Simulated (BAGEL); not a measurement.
# C2H4B2S (SMILES BSBC#C): levels of theory compared

Wanted: a comparison of 3 runs (B3LYP/6-31G*, PBE0/6-31G*, RI-MP2/6-31G*) of C2H4B2S. 

The calculation is run with BAGEL 1.2.2.

4 further runs of the same task are left out: 2 that didn't finish, 2 set aside as unsound or not needed.

### Step 1. The molecule

C2H4B2S has 9 atoms, charge 0, and is taken as a singlet. As SMILES, `BSBC#C`. The coordinates come from a GFN2-xTB relaxation. This is one conformer, not always the lowest.

Bond lengths: B1–S2 1.770 Å, S2–B3 1.802 Å, B3–C4 1.499 Å, C4–C5 1.207 Å, B1–H6 1.167 Å, B1–H7 1.168 Å, B3–H8 1.169 Å, C5–H9 1.052 Å. Angles: B1–S2–B3 104.8°, S2–B3–C4 118.9°, B3–C4–C5 179.6°, S2–B1–H6 117.1°, S2–B1–H7 120.9°, S2–B3–H8 120.0°, C4–B3–H8 121.1°, C4–C5–H9 179.9°, H6–B1–H7 122.0°.

### Step 2. A single-point energy at B3LYP/6-31G(d) (density fitting with qzvpp-jkfit, spherical functions) (run 1)

calc.json

```json
{ "bagel": [

{
  "title": "molecule",
  "basis": "6-31gs.json",
  "df_basis": "qzvpp-jkfit",
  "angstrom": true,
  "geometry": [
    { "atom": "B", "xyz": [    0.614380,    1.617300,    1.712530 ] },
    { "atom": "S", "xyz": [   -0.408550,    1.198480,    0.330740 ] },
    { "atom": "B", "xyz": [    0.123580,   -0.453780,   -0.152380 ] },
    { "atom": "C", "xyz": [   -0.545990,   -1.118180,   -1.317090 ] },
    { "atom": "C", "xyz": [   -1.081210,   -1.659910,   -2.252900 ] },
    { "atom": "H", "xyz": [    0.443030,    2.662200,    2.202820 ] },
    { "atom": "H", "xyz": [    1.423880,    0.874290,    2.107170 ] },
    { "atom": "H", "xyz": [    0.978130,   -0.989710,    0.439330 ] },
    { "atom": "H", "xyz": [   -1.547260,   -2.130690,   -3.070210 ] }
  ]
},
{ "title": "ks", "xc_func": "b3lyp" },
{ "title": "print", "file": "orbitals.molden", "orbitals": true }

]}
```

The basis set 6-31G* is read from a file made from the Basis Set Exchange's data (not shown).

Started as:

```
$ BAGEL_NUM_THREADS=1 BAGEL calc.json > calc.out
```

The log of the run:

```text
* using 1 threads per process

  ===============================================================
  ===============================================================

  *** Geometry ***

  { "atom" : "B", "xyz" : [      1.161010,      3.056254,      3.236213 ] },
  { "atom" : "S", "xyz" : [     -0.772048,      2.264799,      0.625008 ] },
  { "atom" : "B", "xyz" : [      0.233532,     -0.857520,     -0.287956 ] },
[... 5 lines of this table left out ...]
  { "atom" : "H", "xyz" : [     -2.923898,     -4.026421,     -5.801856 ] },

  Number of auxiliary basis functions:      500

  Since a DF basis is specified, we compute 2- and 3-index integrals:
    o Being stored without compression. Storage requirement is 0.027 GB

  Number of basis functions:       82
  Number of electrons      :       42

    * METHOD: MOLECULE                             0.22

  *** Kohn-Sham DFT ***

    * Removing 15662 points whose weight is below 1.00e-10
    * Grid points: 118492

  === Nuclear Repulsion ===
   153.8430584548

       - DIIS with orbital gradients will be used.

  === KS iteration (b3lyp / 6-31gs.json) ===
      0       -473.16474497          0.10005438           0.32
      1       -379.77904891          0.21522327           0.30
      2       -415.30273657          0.12184728           0.30
[... 23 lines of this table left out ...]
     26       -526.47372091          0.00000000           0.29
    * SCF iteration converged.

    * Permanent dipole moment:
           (    0.064021,     0.368148,     0.308587) a.u.

    * METHOD: KS                                   8.61

    * METHOD: PRINT                                0.01

  ===============================================================
```

It took 9 s on 1 thread of Arm Neoverse V2, shared host; peak memory 0.46 GiB.

### Step 3. The energy at PBE0/6-31G(d) (density fitting with qzvpp-jkfit, spherical functions) (run 2)

job.json

```json
{ "bagel" : [

{
  "title" : "molecule",
  "basis" : "6-31gs.json",
  "df_basis" : "qzvpp-jkfit",
  "angstrom" : "true",
  "geometry" : [
    { "atom" : "B", "xyz" : [       0.614380,       1.617300,       1.712530 ] },
    { "atom" : "S", "xyz" : [      -0.408550,       1.198480,       0.330740 ] },
    { "atom" : "B", "xyz" : [       0.123580,      -0.453780,      -0.152380 ] },
    { "atom" : "C", "xyz" : [      -0.545990,      -1.118180,      -1.317090 ] },
    { "atom" : "C", "xyz" : [      -1.081210,      -1.659910,      -2.252900 ] },
    { "atom" : "H", "xyz" : [       0.443030,       2.662200,       2.202820 ] },
    { "atom" : "H", "xyz" : [       1.423880,       0.874290,       2.107170 ] },
    { "atom" : "H", "xyz" : [       0.978130,      -0.989710,       0.439330 ] },
    { "atom" : "H", "xyz" : [      -1.547260,      -2.130690,      -3.070210 ] }
  ]
},

{
  "title" : "ks",
  "xc_func" : "pbe0"
},

{
  "title" : "print",
  "file" : "orbitals.molden",
  "orbitals" : "true"
}

]}
```

The basis set 6-31G* is read from a file made from the Basis Set Exchange's data (not shown).

Started as:

```
$ BAGEL_NUM_THREADS=1 BAGEL job.json > job.out
```

The log of the run:

```text
* using 1 threads per process

  ===============================================================
  ===============================================================

  *** Geometry ***

  { "atom" : "B", "xyz" : [      1.161010,      3.056254,      3.236213 ] },
  { "atom" : "S", "xyz" : [     -0.772048,      2.264799,      0.625008 ] },
  { "atom" : "B", "xyz" : [      0.233532,     -0.857520,     -0.287956 ] },
[... 5 lines of this table left out ...]
  { "atom" : "H", "xyz" : [     -2.923898,     -4.026421,     -5.801856 ] },

  Number of auxiliary basis functions:      500

  Since a DF basis is specified, we compute 2- and 3-index integrals:
    o Being stored without compression. Storage requirement is 0.027 GB

  Number of basis functions:       82
  Number of electrons      :       42

    * METHOD: MOLECULE                             0.22

  *** Kohn-Sham DFT ***

    * Removing 15662 points whose weight is below 1.00e-10
    * Grid points: 118492

  === Nuclear Repulsion ===
   153.8430584548

       - DIIS with orbital gradients will be used.

  === KS iteration (pbe0 / 6-31gs.json) ===
      0       -472.93940470          0.09967662           0.30
      1       -380.31938797          0.21061208           0.29
      2       -415.38005026          0.12221284           0.29
[... 23 lines of this table left out ...]
     26       -526.13333244          0.00000000           0.29
    * SCF iteration converged.

    * Permanent dipole moment:
           (    0.052964,     0.372889,     0.299627) a.u.

    * METHOD: KS                                   8.39

    * METHOD: PRINT                                0.01

  ===============================================================
```

Run time: 9 s. Hardware: 1 thread of Arm Neoverse V2, shared host; peak memory 0.46 GiB.

### Step 4. A single-point energy at RI-MP2/6-31G(d) (density fitting with qzvpp-jkfit, spherical functions) (run 3)

mp2.json

```json
{ "bagel": [

{
  "title": "molecule",
  "basis": "6-31gs.json",
  "df_basis": "qzvpp-jkfit",
  "angstrom": true,
  "geometry": [
    { "atom": "B", "xyz": [       0.614380,       1.617300,       1.712530 ] },
    { "atom": "S", "xyz": [      -0.408550,       1.198480,       0.330740 ] },
    { "atom": "B", "xyz": [       0.123580,      -0.453780,      -0.152380 ] },
    { "atom": "C", "xyz": [      -0.545990,      -1.118180,      -1.317090 ] },
    { "atom": "C", "xyz": [      -1.081210,      -1.659910,      -2.252900 ] },
    { "atom": "H", "xyz": [       0.443030,       2.662200,       2.202820 ] },
    { "atom": "H", "xyz": [       1.423880,       0.874290,       2.107170 ] },
    { "atom": "H", "xyz": [       0.978130,      -0.989710,       0.439330 ] },
    { "atom": "H", "xyz": [      -1.547260,      -2.130690,      -3.070210 ] }
  ]
},

{
  "title": "hf"
},

{
  "title": "mp2",
  "ncore": 9
}

]}
```

The basis set 6-31G* is read from a file made from the Basis Set Exchange's data (not shown).

Started as:

```
$ BAGEL_NUM_THREADS=1 BAGEL mp2.json > mp2.out
```

The log of the run:

```text
* using 1 threads per process

  ===============================================================
  ===============================================================

  *** Geometry ***

  { "atom" : "B", "xyz" : [      1.161010,      3.056254,      3.236213 ] },
  { "atom" : "S", "xyz" : [     -0.772048,      2.264799,      0.625008 ] },
  { "atom" : "B", "xyz" : [      0.233532,     -0.857520,     -0.287956 ] },
[... 5 lines of this table left out ...]
  { "atom" : "H", "xyz" : [     -2.923898,     -4.026421,     -5.801856 ] },

[... 23 lines left out ...]
    * SCF iteration converged.
[... 1 line left out ...]
    * Permanent dipole moment:
[... 2 lines left out ...]
    * METHOD: HF                                   0.96

  *** RHF ***

  === Nuclear Repulsion ===
   153.8430584548

      * DIIS with orbital gradients will be used.

  === RHF iteration (6-31gs.json) ===
      0       -524.91852185          0.00000001           0.05
    * SCF iteration converged.

    * Permanent dipole moment:
           (   -0.066525,     0.406471,     0.190511) a.u.

  === DF-MP2 calculation ===

    * freezing 9 orbitals
    * 3-index integral transformation done
    * assembly done

      MP2 correlation energy:   -0.5099294115      0.03

      MP2 total energy:       -525.4284512612

    * METHOD: MP2                                  0.15

  ===============================================================
```

It took 1.5 s on 1 thread of Arm Neoverse V2, shared host; peak memory 0.12 GiB.

### Step 5. All runs side by side

```csv
run,level,frozen core orbitals,energy (Eh),dipole moment (D),HOMO energy (eV),LUMO energy (eV),wall time
1,"B3LYP/6-31G* (density fitting with qzvpp-jkfit, spherical functions)",–,-526.473721,1.23,-7.71,-2.41,9 s
2,"PBE0/6-31G* (density fitting with qzvpp-jkfit, spherical functions)",–,-526.133332,1.22,-8.01,-2.33,9 s
3,"RI-MP2/6-31G* (density fitting with qzvpp-jkfit, spherical functions)",9,-525.428451,–,–,–,1.5 s
```

### Step 6. Summary of results

| quantity | value |
| --- | --- |
| run 3: total energy | -525.42845 Eh |
| run 3: correlation energy (9 core orbitals frozen) | -509.9 mEh |

In words: Totals of different functionals can't be ranked against each other. All runs together took 20 s, the longest 9 s.
